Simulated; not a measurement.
# Al2Cl3: a trial structure relaxed

Aim: relax Al2Cl3 from this start, A-type sesquioxide type (P-3m1, No. 164), and see where it ends.

Program: an electronic-structure code. Level of theory: DFT PBE, scalar-relativistic, plane waves, PAW. These are calculated values, not measurements.

## Step 1: The starting structure

The structure is trigonal, space group P-3m1 (No. 164). Conventional cell: a = 4.276 Å, b = 4.276 Å, c = 6.653 Å, α = 90.00°, β = 90.00°, γ = 120.00°. Al (site symmetry 3m) has 7 Cl at 2.58 to 2.96 Å as nearest neighbours. Around Cl (site symmetry -3m) lie 6 Al at 2.96 Å. Cl (site symmetry 3m) has 4 Al at 2.58 to 2.66 Å as nearest neighbours.

As a file:

```cif
data_structure
_symmetry_space_group_name_H-M 'P 1'
_symmetry_Int_Tables_number 1
_cell_length_a 4.2764
_cell_length_b 4.2764
_cell_length_c 6.6533
_cell_angle_alpha 90.000
_cell_angle_beta 90.000
_cell_angle_gamma 120.000
_cell_volume 105.37
loop_
_atom_site_label
_atom_site_type_symbol
_atom_site_fract_x
_atom_site_fract_y
_atom_site_fract_z
_atom_site_occupancy
Al1 Al 0.33333 0.66667 0.24500 1
Al2 Al 0.66667 0.33333 0.75500 1
Cl1 Cl 0.00000 0.00000 0.00000 1
Cl2 Cl 0.33333 0.66667 0.64500 1
Cl3 Cl 0.66667 0.33333 0.35500 1
```

## Step 2: Probe: one point at the start

The input, input.yaml:

```yaml
crystal:
  lattice:
    - [4.276366036, 0.0, 0.0]
    - [-2.138183018, 3.703441623, 0.0]
    - [0.0, 0.0, 6.6533309138]
  atoms:
    - { symbol: Al, position: [0.3333333333, 0.6666666667, 0.245] }
    - { symbol: Al, position: [0.6666666667, 0.3333333333, 0.755] }
    - { symbol: Cl, position: [0.0, 0.0, 0.0] }
    - { symbol: Cl, position: [0.3333333333, 0.6666666667, 0.645] }
    - { symbol: Cl, position: [0.6666666667, 0.3333333333, 0.355] }
basis:
  ecutwfc: 420
kpoints:
  mp_grid: { grid: [6, 6, 4] }
hamiltonian:
  xc: pbe
scf:
  occupations: { method: gaussian, width: 0.1 }
  lower_state_search: "off"
output:
  forces: true
  stress: true
  eigenvalues: true
```

Started as:

```sh
$ dft run input.yaml --threads 1 --pin off --max-ram 2560MiB --backend cpu --events-out ev --progress --plain --runs-dir out
```

Log:

```text
[... 32 lines left out ...]
SCF 1 converged in 7 iterations: F = -4315.562831 eV  dr2 = 1.48e-8
SCF converged after 7 iterations
Free energy (F): -4315.562831 eV
Harris-Foulkes:  -4315.562831 eV  (|F-HF|=8.01e-9)
Internal energy: -4315.549930 eV  (E = F + TS)
E sigma→0 (E₀):  -4315.556381 eV
Entropy (-TS):   -0.012901 eV (-2.580 meV/atom)
Fermi energy:    6.275743 eV
--- Per-component energies (eV) ---
  E_band       = -34.151293
  E_kinetic    = 525.724364
  E_local      = -718.947814  (includes V_loc(G=0)·N_el)
  E_nonlocal   = 109.348065
  E_hartree    = 234.174994
  E_xc         = -399.130595
  E_vxc        = -421.690303  (∫ρ·V_xc dr)
  E_paw        = -2911.462178  (= ΣΔE_a)
  E_vpaw       = 3.064380  (= ΣTr[D̂ρ^β])
  E_aug_tail   = 0.000270  (compensation charges beyond the density's cutoff)
  E_ewald      = -1155.257035
  E_smearing   = -0.012901  (= −TS)
  E_closure    = -0.000000  (closes the sum)
  Σ components = -4315.562831   (vs F -4315.562831, Δ=0.00e0)
--- Forces (eV/Å), atoms counted from 1 ---
  atom   1  Al    -0.00000000     0.00000000    -0.78251070
  atom   2  Al     0.00000000    -0.00000000     0.78251070
  atom   3  Cl     0.00000000     0.00000000     0.00000000
  atom   4  Cl    -0.00000000     0.00000000     0.21643093
  atom   5  Cl    -0.00000000    -0.00000000    -0.21643093
  max |Σ_I F_I| component: 2.78e-17 eV/Å
--- Stress (GPa, compression-positive) ---
        6.430577       0.000000      -0.000000
        0.000000       6.430577       0.000000
       -0.000000       0.000000       4.699045
  P = ⅓ Tr σ = 5.8534 GPa (58.534 kbar)
--- Band table (eV; the first three rows and the last of 24) ---
  k-point 0: bands = ["-11.6447", "-10.4728", "-9.8518", "-0.4613", "0.0183", "0.2379", "0.2379", "1.2181", "1.2181", "2.1659", "2.1659", "2.5605", "3.7162", "6.2463", "8.4282", "8.9666", "8.9666", "9.0503", "9.0503"]
  k-point 1: bands = ["-11.6074", "-10.5952", "-9.7638", "-0.3877", "0.0714", "0.2391", "0.2391", "1.2527", "1.2527", "1.9236", "2.1153", "2.1153", "4.5665", "6.2547", "7.6708", "8.3303", "8.3303", "9.9135", "9.9135"]
  k-point 2: bands = ["-11.5645", "-10.7047", "-9.6946", "-0.3225", "0.1792", "0.2403", "0.2403", "1.2915", "1.2915", "1.4594", "2.0606", "2.0606", "5.7167", "5.8317", "6.9876", "8.0881", "8.0881", "10.4295", "10.4295"]
  k-point 23: bands = ["-10.8672", "-10.8672", "-9.7939", "-1.6674", "-1.6674", "-1.1025", "0.9538", "1.3944", "1.3944", "1.6376", "1.6376", "2.0930", "6.2683", "6.2683", "9.7773", "9.7773", "10.2226", "10.3924", "10.3924"]
```

Run time: 1.5 s. Hardware: 1 thread of Intel Xeon 6975P-C (Granite Rapids), shared host; peak memory 0.39 GiB.

From the probe: pressure 5.9 GPa, largest force 0.78 eV/Å, gap on this mesh none (metal). Stress or forces are large, so a loose relaxation on a coarse mesh comes first.

## Step 3: A loose first relaxation

Edit input.yaml of step 2 so:

```diff
@@ -24 +24,6 @@
   eigenvalues: true
+relax:
+  adjacent_minimum: "off"
+  f_tol: 0.04
+  max_steps: 70
+  cell: { stress_tol: 0.4 }
```

Started as:

```sh
$ dft run input.yaml --threads 1 --pin off --max-ram 2560MiB --backend cpu --events-out ev --progress --plain --runs-dir out
```

Log:

```text
Warning: RAYON_NUM_THREADS=1 ignored (pool sized by the plan → 1); use --threads N
Engine: dft, x86_64-unknown-linux-gnu
Pseudopotentials: kind: paw
Pseudopotential: Al, paw, valence charge 3, recommended cutoff 420 eV (normal), Al.paw
Pseudopotential: Cl, paw, valence charge 7, recommended cutoff 420 eV (normal), Cl.paw
Functional definition: PBE
  parameter kappa = 0.804
  parameter beta = 0.06672455060314922
  exchange = pbe_x(kappa = kappa, mu = beta*pi^2/3)
  correlation = pbe_c(beta = beta)
Crystal: 5 atoms, lattice volume = 105.371 Å³
Basis set: ecut = 420 eV, 2057 PW (Γ), exchange–correlation on 60×60×90 points (8 copies of the dense FFT grid, shifted against one another)
Bands: 19, of which v1, the nominal top of the filled ones, is band 14 counted from 1 (13 counted from 0)
Symmetry: 12 space group operations
Space group: P-3m1 (ITA 164), of the structure as read, at distance tolerance 4.7e-5 Å
k-points: 24 of 144
Non-local potential: Al, projectors of the file, l = 0: 2, l = 1: 2, l = 2: 1
Non-local potential: Cl, projectors of the file, l = 0: 2, l = 1: 2, l = 2: 2
PAW form: soft (Blöchl's): semilocal exchange-correlation on the pseudo side does not see the compensation charge
PAW one-centre angular grid: Al, 110 points (default); XC on 64 Gauss nodes
PAW one-centre angular grid: Cl, 110 points (default); XC on 64 Gauss nodes
Initial density: superposition of atomic densities (neutral atoms: chi_scale 0, normalization atom), corrected by the library's trained network
Initial wavefunctions: pseudopotential atomic-orbital guess
Functional: x = pbe(κ = 0.804, μ = 0.2195149727645171), c = pbe(β = 0.06672455060314922)
SCF iter   1: F=—  HF=-4315.565809 eV  |F-HF|=—  |Δ(HF+E_count)|=         —  Δρ=3.37e-3  dr2=2.01e-2  ethr=1.77e-3  ⟨swp⟩=6.1  Hψ=2484  notcnv=0
preconditioner: auto → LDOS  [metal: Δε(μ)=0.068 eV  Ē_g=10.696 eV  σ=0.100 eV  W_gap=0.34  n_scr=22 (ndim 8)  ℏωp=18.8 eV  f_vac=0.011  D(μ)=2.54/eV (n_scr^D=22)  β→1.0]
SCF iter   2: F=—  HF=-4315.564182 eV  |F-HF|=—  |Δ(HF+E_count)|=   1.63e-3  Δρ=1.87e-3  dr2=6.01e-3  ethr=7.46e-5  ⟨swp⟩=2.0  Hψ=888  notcnv=0
SCF iter   3: F=—  HF=-4315.563535 eV  |F-HF|=—  |Δ(HF+E_count)|=   6.47e-4  Δρ=1.12e-3  dr2=2.64e-3  ethr=2.23e-5  ⟨swp⟩=2.0  Hψ=689  notcnv=0
SCF iter   4: F=—  HF=-4315.562813 eV  |F-HF|=—  |Δ(HF+E_count)|=   7.22e-4  Δρ=2.58e-4  dr2=1.41e-4  ethr=9.77e-6  ⟨swp⟩=2.0  Hψ=688  notcnv=0
SCF iter   5: F=—  HF=-4315.562778 eV  |F-HF|=—  |Δ(HF+E_count)|=   3.57e-5  Δρ=5.59e-5  dr2=5.64e-6  ethr=5.23e-7  ⟨swp⟩=2.5  Hψ=678  notcnv=0
SCF iter   6: F=—  HF=-4315.562831 eV  |F-HF|=—  |Δ(HF+E_count)|=   5.35e-5  Δρ=1.38e-5  dr2=2.65e-7  ethr=2.09e-8  ⟨swp⟩=2.1  Hψ=703  notcnv=0
SCF iter   7: F=-4315.562831 eV  HF=-4315.562831 eV  |F-HF|=8.01e-9  |Δ(HF+E_count)|=   3.73e-8  Δρ=2.22e-6  dr2=1.48e-8  ethr=3.70e-10  ⟨swp⟩=8.1  Hψ=2340  notcnv=0
SCF 1 converged in 7 iterations: F = -4315.562831 eV  dr2 = 1.48e-8
relax step   1: F+E_penalty+E_count = -4315.56283112 eV  Δ(F+E_penalty+E_count) = +0.000e0 eV  max|allowed force component| = 7.825e-1 eV/Å  Δτ_max = 0.0000 Å  P = +5.853 GPa  Ω = 105.371 Å³  (7 SCF iters, dr2 threshold 1.00e-7 eV, accepted)
Crystal: 5 atoms, lattice volume = 114.060 Å³
Basis set: ecut = 420 eV, 2249 PW (Γ), exchange–correlation on 60×60×90 points (8 copies of the dense FFT grid, shifted against one another)
Initial density: handed on by an earlier stage of this run
Initial wavefunctions: those handed on with the density
iter 1 solved again at ethr=1.34e-4 eV; its pass at ethr=3.10e-3 eV (dr2=3.63e-2 eV) is discarded
SCF iter   1: F=—  HF=-4315.888847 eV  |F-HF|=—  |Δ(HF+E_count)|=         —  Δρ=3.99e-3  dr2=3.89e-2  ethr=1.34e-4  ⟨swp⟩=1.0  Hψ=2861  notcnv=0
preconditioner: auto → LDOS  [metal: Δε(μ)=0.064 eV  Ē_g=10.224 eV  σ=0.100 eV  W_gap=0.35  n_scr=22 (ndim 8)  ℏωp=18.1 eV  f_vac=0.027  D(μ)=2.00/eV (n_scr^D=8)  β→1.0]
SCF iter   2: F=—  HF=-4315.880282 eV  |F-HF|=—  |Δ(HF+E_count)|=   8.56e-3  Δρ=1.41e-3  dr2=4.29e-3  ethr=1.34e-4  ⟨swp⟩=2.9  Hψ=716  notcnv=0
SCF iter   3: F=—  HF=-4315.879708 eV  |F-HF|=—  |Δ(HF+E_count)|=   5.74e-4  Δρ=7.68e-4  dr2=2.10e-3  ethr=1.59e-5  ⟨swp⟩=2.0  Hψ=709  notcnv=0
SCF iter   4: F=—  HF=-4315.879260 eV  |F-HF|=—  |Δ(HF+E_count)|=   4.48e-4  Δρ=2.79e-4  dr2=1.69e-4  ethr=7.76e-6  ⟨swp⟩=2.0  Hψ=702  notcnv=0
SCF iter   5: F=—  HF=-4315.879149 eV  |F-HF|=—  |Δ(HF+E_count)|=   1.10e-4  Δρ=8.10e-5  dr2=1.14e-5  ethr=6.25e-7  ⟨swp⟩=2.0  Hψ=714  notcnv=0
SCF iter   6: F=—  HF=-4315.879148 eV  |F-HF|=—  |Δ(HF+E_count)|=   1.24e-6  Δρ=1.83e-5  dr2=6.56e-7  ethr=4.24e-8  ⟨swp⟩=2.1  Hψ=712  notcnv=0
SCF iter   7: F=-4315.879148 eV  HF=-4315.879148 eV  |F-HF|=2.93e-9  |Δ(HF+E_count)|=   3.85e-8  Δρ=2.10e-6  dr2=7.82e-9  ethr=1.85e-9  ⟨swp⟩=5.4  Hψ=2000  notcnv=0
SCF 2 converged in 7 iterations: F = -4315.879148 eV  dr2 = 7.82e-9
relax step   2: F+E_penalty+E_count = -4315.87914816 eV  Δ(F+E_penalty+E_count) = -3.163e-1 eV  max|allowed force component| = 2.951e-1 eV/Å  Δτ_max = 0.0933 Å  P = +1.545 GPa  Ω = 114.060 Å³  energy of the carried Pulay correction = -4.891e-4 eV  (7 SCF iters, dr2 threshold 5.00e-7 eV, accepted)
Crystal: 5 atoms, lattice volume = 117.535 Å³
Basis set: ecut = 420 eV, 2285 PW (Γ), exchange–correlation on 60×60×90 points (8 copies of the dense FFT grid, shifted against one another)
iter 1 solved again at ethr=1.91e-5 eV; its pass at ethr=3.10e-3 eV (dr2=5.16e-3 eV) is discarded
SCF iter   1: F=—  HF=-4315.921491 eV  |F-HF|=—  |Δ(HF+E_count)|=         —  Δρ=1.49e-3  dr2=5.28e-3  ethr=1.91e-5  ⟨swp⟩=1.8  Hψ=2736  notcnv=0
preconditioner: auto → LDOS  [metal: Δε(μ)=0.118 eV  Ē_g=10.010 eV  σ=0.100 eV  W_gap=0.45  n_scr=22 (ndim 8)  ℏωp=17.8 eV  f_vac=0.027  D(μ)=1.91/eV (n_scr^D=8)  β→1.0]
SCF iter   2: F=—  HF=-4315.920298 eV  |F-HF|=—  |Δ(HF+E_count)|=   1.19e-3  Δρ=5.96e-4  dr2=1.10e-3  ethr=1.91e-5  ⟨swp⟩=2.1  Hψ=680  notcnv=0
SCF iter   3: F=—  HF=-4315.920277 eV  |F-HF|=—  |Δ(HF+E_count)|=   2.11e-5  Δρ=5.92e-4  dr2=8.11e-4  ethr=4.09e-6  ⟨swp⟩=2.0  Hψ=712  notcnv=0
SCF iter   4: F=—  HF=-4315.920027 eV  |F-HF|=—  |Δ(HF+E_count)|=   2.50e-4  Δρ=7.28e-5  dr2=9.28e-6  ethr=3.00e-6  ⟨swp⟩=2.0  Hψ=710  notcnv=0
SCF iter   5: F=—  HF=-4315.919989 eV  |F-HF|=—  |Δ(HF+E_count)|=   3.79e-5  Δρ=1.38e-5  dr2=4.54e-7  ethr=1.85e-9  ⟨swp⟩=4.0  Hψ=2389  notcnv=0
SCF iter   6: F=-4315.919989 eV  HF=-4315.919989 eV  |F-HF|=1.75e-9  |Δ(HF+E_count)|=   7.54e-8  Δρ=2.50e-6  dr2=6.14e-9  ethr=1.68e-9  ⟨swp⟩=2.8  Hψ=1589  notcnv=0
SCF 3 converged in 6 iterations: F = -4315.919989 eV  dr2 = 6.14e-9
relax step   3: F+E_penalty+E_count = -4315.91998869 eV  Δ(F+E_penalty+E_count) = -4.084e-2 eV  max|allowed force component| = 1.061e-1 eV/Å  Δτ_max = 0.0542 Å  P = +0.169 GPa  Ω = 117.535 Å³  energy of the carried Pulay correction = -6.740e-4 eV  (6 SCF iters, dr2 threshold 5.00e-7 eV, accepted)
[... from here on, the SCF cycles and remarks between the steps are left out ...]
relax step   4: F+E_penalty+E_count = -4315.93198539 eV  Δ(F+E_penalty+E_count) = -1.200e-2 eV  max|allowed force component| = 6.280e-2 eV/Å  Δτ_max = 0.0348 Å  P = +0.194 GPa  Ω = 117.250 Å³  energy of the carried Pulay correction = -6.591e-4 eV  (5 SCF iters, dr2 threshold 5.00e-7 eV, accepted)
relax step   5: F+E_penalty+E_count = -4315.99147407 eV  Δ(F+E_penalty+E_count) = -5.949e-2 eV  max|allowed force component| = 5.982e-2 eV/Å  Δτ_max = 0.1249 Å  P = +0.594 GPa  Ω = 116.760 Å³  energy of the carried Pulay correction = -6.333e-4 eV  (6 SCF iters, dr2 threshold 5.00e-7 eV, accepted)
relax step   6: F+E_penalty+E_count = -4316.03717980 eV  Δ(F+E_penalty+E_count) = -4.571e-2 eV  max|allowed force component| = 1.386e-1 eV/Å  Δτ_max = 0.0900 Å  P = +1.123 GPa  Ω = 116.614 Å³  energy of the carried Pulay correction = -6.256e-4 eV  (6 SCF iters, dr2 threshold 5.00e-7 eV, accepted)
relax step   7: F+E_penalty+E_count = -4316.09256271 eV  Δ(F+E_penalty+E_count) = -5.538e-2 eV  max|allowed force component| = 1.248e-1 eV/Å  Δτ_max = 0.0194 Å  P = +0.756 GPa  Ω = 119.797 Å³  energy of the carried Pulay correction = -7.914e-4 eV  (5 SCF iters, dr2 threshold 5.00e-7 eV, accepted)
relax step   8: F+E_penalty+E_count = -4316.13662221 eV  Δ(F+E_penalty+E_count) = -4.406e-2 eV  max|allowed force component| = 3.283e-2 eV/Å  Δτ_max = 0.0318 Å  P = +0.433 GPa  Ω = 123.940 Å³  energy of the carried Pulay correction = -1.000e-3 eV  (5 SCF iters, dr2 threshold 5.00e-7 eV, accepted)
relax step   9: F+E_penalty+E_count = -4316.15490045 eV  Δ(F+E_penalty+E_count) = -1.828e-2 eV  max|allowed force component| = 2.901e-2 eV/Å  Δτ_max = 0.0245 Å  P = +0.240 GPa  Ω = 125.976 Å³  energy of the carried Pulay correction = -1.100e-3 eV  (6 SCF iters, dr2 threshold 5.00e-7 eV, accepted)
relax step  10: F+E_penalty+E_count = -4316.15808948 eV  Δ(F+E_penalty+E_count) = -3.189e-3 eV  max|allowed force component| = 2.460e-2 eV/Å  Δτ_max = 0.0276 Å  P = +0.039 GPa  Ω = 128.619 Å³  energy of the carried Pulay correction = -1.228e-3 eV  (7 SCF iters, accepted)
relax step  11: F+E_penalty+E_count = -4316.19037028 eV  Δ(F+E_penalty+E_count) = -3.228e-2 eV  max|allowed force component| = 2.585e-2 eV/Å  Δτ_max = 0.0000 Å  P = +0.261 GPa  Ω = 128.619 Å³  stress off target by 6.12e-1 GPa  SCF on the basis re-selected at this cell (its energy is not comparable with the rows above)  (7 SCF iters)
relax step  12: F+E_penalty+E_count = -4316.20179571 eV  Δ(F+E_penalty+E_count) = -1.143e-2 eV  max|allowed force component| = 2.132e-2 eV/Å  Δτ_max = 0.0191 Å  P = +0.084 GPa  Ω = 131.096 Å³  energy of the carried Pulay correction = -1.198e-4 eV  (4 SCF iters, dr2 threshold 5.00e-7 eV, accepted)
relax step  13: F+E_penalty+E_count = -4316.20869964 eV  Δ(F+E_penalty+E_count) = -6.904e-3 eV  max|allowed force component| = 1.359e-2 eV/Å  Δτ_max = 0.0608 Å  P = +0.175 GPa  Ω = 134.580 Å³  energy of the carried Pulay correction = -3.330e-4 eV  (7 SCF iters, accepted)
relax step  14: F+E_penalty+E_count = -4316.20947012 eV  Δ(F+E_penalty+E_count) = -7.705e-4 eV  max|allowed force component| = 3.422e-2 eV/Å  Δτ_max = 0.0095 Å  P = -0.032 GPa  Ω = 137.348 Å³  energy of the carried Pulay correction = -5.476e-4 eV  (7 SCF iters, accepted)
Basis set: ecut = 420 eV, 2683 PW (Γ), exchange–correlation on 60×60×128 points (8 copies of the dense FFT grid, shifted against one another)
iter 1 solved again at ethr=3.10e-7 eV; its pass at ethr=3.10e-3 eV (dr2=8.36e-5 eV) is discarded
SCF iter   1: F=—  HF=-4316.210793 eV  |F-HF|=—  |Δ(HF+E_count)|=         —  Δρ=8.39e-5  dr2=1.08e-6  ethr=3.10e-7  ⟨swp⟩=3.2  Hψ=3826  notcnv=0
preconditioner: auto → LDOS  [metal: Δε(μ)=0.024 eV  Ē_g=10.177 eV  σ=0.100 eV  W_gap=0.13  n_scr=24 (ndim 8)  ℏωp=16.5 eV  f_vac=0.091  D(μ)=2.28/eV (n_scr^D=4)  β→1.0]
SCF iter   2: F=—  HF=-4316.210879 eV  |F-HF|=—  |Δ(HF+E_count)|=   8.63e-5  Δρ=5.26e-6  dr2=3.19e-8  ethr=4.01e-9  ⟨swp⟩=2.0  Hψ=785  notcnv=0
SCF iter   3: F=—  HF=-4316.210879 eV  |F-HF|=—  |Δ(HF+E_count)|=   2.06e-8  Δρ=1.48e-6  dr2=1.11e-8  ethr=1.19e-11  ⟨swp⟩=7.1  Hψ=2340  notcnv=0
SCF iter   4: F=-4316.210879 eV  HF=-4316.210879 eV  |F-HF|=1.75e-10  |Δ(HF+E_count)|=   2.28e-9  Δρ=6.45e-7  dr2=7.12e-10  ethr=1.19e-11  ⟨swp⟩=2.4  Hψ=1604  notcnv=0
SCF 15 converged in 4 iterations: F = -4316.210879 eV  dr2 = 7.12e-10
relax step  15: F+E_penalty+E_count = -4316.21087910 eV  Δ(F+E_penalty+E_count) = -1.409e-3 eV  max|allowed force component| = 3.429e-2 eV/Å  Δτ_max = 0.0000 Å  P = -0.025 GPa  Ω = 137.348 Å³  stress off target by 6.43e-2 GPa  SCF on the basis re-selected at this cell (its energy is not comparable with the rows above)  (4 SCF iters)
basis re-selected at this cell: Δ(F+E_penalty+E_count) = -1.409e-3 eV, ΔP = +0.007 GPa vs the last step (what re-selecting the basis moved, of the pressure what is left beyond the Pulay correction that the steps carried, after the strain that the cell walked since its last selection, with what the two solves' SCF thresholds leave and, on support functions, any second-order correction that the steps lacked; it is no measure of the basis error at this ecutwfc). The dense FFT grid was sized anew with the basis: this SCF ran on 30×30×64 points, the steps before it on 30×30×60, so part of this shift can come from that change (see relax.cell in the input reference). This SCF's stress stands 6.43e-2 GPa from its target on what of the cell is left free (relax.cell.stress_tol is 4.00e-1 GPa) and its largest allowed force component is 3.43e-2 eV/Å (relax.f_tol is 4.00e-2 eV/Å): within both
SCF converged after 4 iterations
Free energy (F): -4316.210879 eV
Harris-Foulkes:  -4316.210879 eV  (|F-HF|=1.75e-10)
Internal energy: -4316.199486 eV  (E = F + TS)
E sigma→0 (E₀):  -4316.205182 eV
Entropy (-TS):   -0.011394 eV (-2.279 meV/atom)
Fermi energy:    3.561072 eV
--- Per-component energies (eV) ---
  E_band       = -93.236050
  E_kinetic    = 518.314541
  E_local      = -960.555313  (includes V_loc(G=0)·N_el)
  E_nonlocal   = 108.816403
  E_hartree    = 327.087515
  E_xc         = -396.044941
  E_vxc        = -417.398012  (∫ρ·V_xc dr)
  E_paw        = -2911.090630  (= ΣΔE_a)
  E_vpaw       = 3.411098  (= ΣTr[D̂ρ^β])
  E_aug_tail   = 0.000271  (compensation charges beyond the density's cutoff)
  E_ewald      = -1002.727331
  E_smearing   = -0.011394  (= −TS)
  E_closure    = 0.000000  (closes the sum)
  Σ components = -4316.210879   (vs F -4316.210879, Δ=0.00e0)
--- Forces (eV/Å), atoms counted from 1 ---
  atom   1  Al    -0.00000000    -0.00000000    -0.03428886
  atom   2  Al     0.00000000     0.00000000     0.03428886
  atom   3  Cl     0.00000000     0.00000000     0.00000000
  atom   4  Cl    -0.00000000    -0.00000000     0.00146347
  atom   5  Cl     0.00000000     0.00000000    -0.00146347
  max |Σ_I F_I| component: 6.94e-18 eV/Å
--- Stress (GPa, compression-positive) ---
       -0.005240      -0.000000       0.000000
       -0.000000      -0.005240      -0.000000
        0.000000      -0.000000      -0.064282
  P = ⅓ Tr σ = -0.0249 GPa (-0.249 kbar)
--- Band table (eV; the first three rows and the last of 24) ---
  k-point 0: bands = ["-13.1731", "-12.6935", "-12.5736", "-2.9377", "-1.7390", "-0.8680", "-0.8680", "-0.6406", "-0.6406", "-0.5469", "-0.5469", "0.0282", "1.6664", "3.2193", "4.6257", "6.5838", "6.5838", "7.2195", "7.7748"]
  k-point 1: bands = ["-13.1692", "-12.7158", "-12.5550", "-2.9690", "-1.6395", "-0.8703", "-0.8703", "-0.6284", "-0.6284", "-0.5570", "-0.5570", "-0.1312", "1.8476", "3.1140", "4.6351", "6.5723", "6.5723", "7.2169", "7.8043"]
  k-point 2: bands = ["-13.1651", "-12.7342", "-12.5404", "-2.9977", "-1.5289", "-0.8724", "-0.8724", "-0.6109", "-0.6109", "-0.5725", "-0.5725", "-0.2903", "2.0415", "2.9824", "4.6442", "6.5610", "6.5610", "7.2124", "7.8337"]
  k-point 23: bands = ["-12.7960", "-12.4749", "-12.4749", "-3.0690", "-3.0690", "-2.3135", "-1.7133", "-1.7133", "-1.5675", "-0.6410", "-0.5312", "-0.5312", "3.4704", "3.4704", "6.7063", "7.5059", "7.5059", "7.5343", "7.5343"]
--- Relaxed structure (13 steps of the walk, 13 accepted, 2 SCFs on fresh bases) ---
  F+E_penalty+E_count = -4316.21087910 eV   max|allowed force component| = 3.429e-2 eV/Å   (the final SCF, on the basis selected at the relaxed cell)
  cell:  # Å, volume = 137.3482 Å³
    - [4.108190000722919, -1.441471135250983e-32, 2.0451596047623514e-16]
    - [-2.0540950003614595, 3.5577969041992596, -1.0225798023811762e-16]
    - [3.1819361363305388e-16, 1.3112530892445508e-32, 9.397043134911273]
  atoms:
    - { symbol: Al, position: [0.3333333333333333, 0.6666666666666666, 0.1768292775450727] }
    - { symbol: Al, position: [0.6666666666666666, 0.3333333333333333, 0.8231707224549273] }
    - { symbol: Cl, position: [-4.2495808340267305e-35, 3.908951426503801e-34, -9.386282742323002e-19] }
    - { symbol: Cl, position: [0.3333333333333333, 0.6666666666666666, 0.6942015105119467] }
    - { symbol: Cl, position: [0.6666666666666666, 0.3333333333333333, 0.3057984894880533] }
```

It took 23 s on 1 thread of Intel Xeon 6975P-C (Granite Rapids), shared host; peak memory 0.43 GiB.

The steps of the relaxation:

```csv
step,E - E(step 1) (eV/cell),largest force component (eV/Å),pressure (GPa),volume (Å³)
1,0.0000,0.7825,5.85,105.37
2,-0.3163,0.2951,1.55,114.06
3,-0.3572,0.1061,0.17,117.54
4,-0.3692,0.0628,0.19,117.25
5,-0.4286,0.0598,0.59,116.76
6,-0.4743,0.1386,1.12,116.61
7,-0.5297,0.1248,0.76,119.80
8,-0.5738,0.0328,0.43,123.94
9,-0.5921,0.0290,0.24,125.98
10,-0.5953,0.0246,0.04,128.62
11,-0.6275,0.0258,0.26,128.62
12,-0.6390,0.0213,0.08,131.10
13,-0.6459,0.0136,0.17,134.58
14,-0.6466,0.0342,-0.03,137.35
15,-0.6480,0.0343,-0.02,137.35
```

Step 1 is the start. Steps 11, 15 each repeat the geometry before them on a plane-wave basis chosen anew, so the energy can jump there without any move.

|  | before | after | change |
| --- | --- | --- | --- |
| a (Å) | 4.276 | 4.108 | -3.9 % |
| b (Å) | 4.276 | 4.108 | -3.9 % |
| c (Å) | 6.653 | 9.397 | +41.2 % |
| volume (Å³/atom) | 21.07 | 27.47 | +30.3 % |
| shortest distance (Å) | 2.575 | 2.664 | +3.4 % |
| space group (0.01 Å) | P-3m1 | P-3m1 | same |

The end holds layers, chains or molecules that no bond joins, and this functional has no dispersion term, so the space between them comes out too large.

The run keeps the 12 symmetry operations of the start, so it could not have lowered the symmetry.

(Continued in part 2 of 2.)
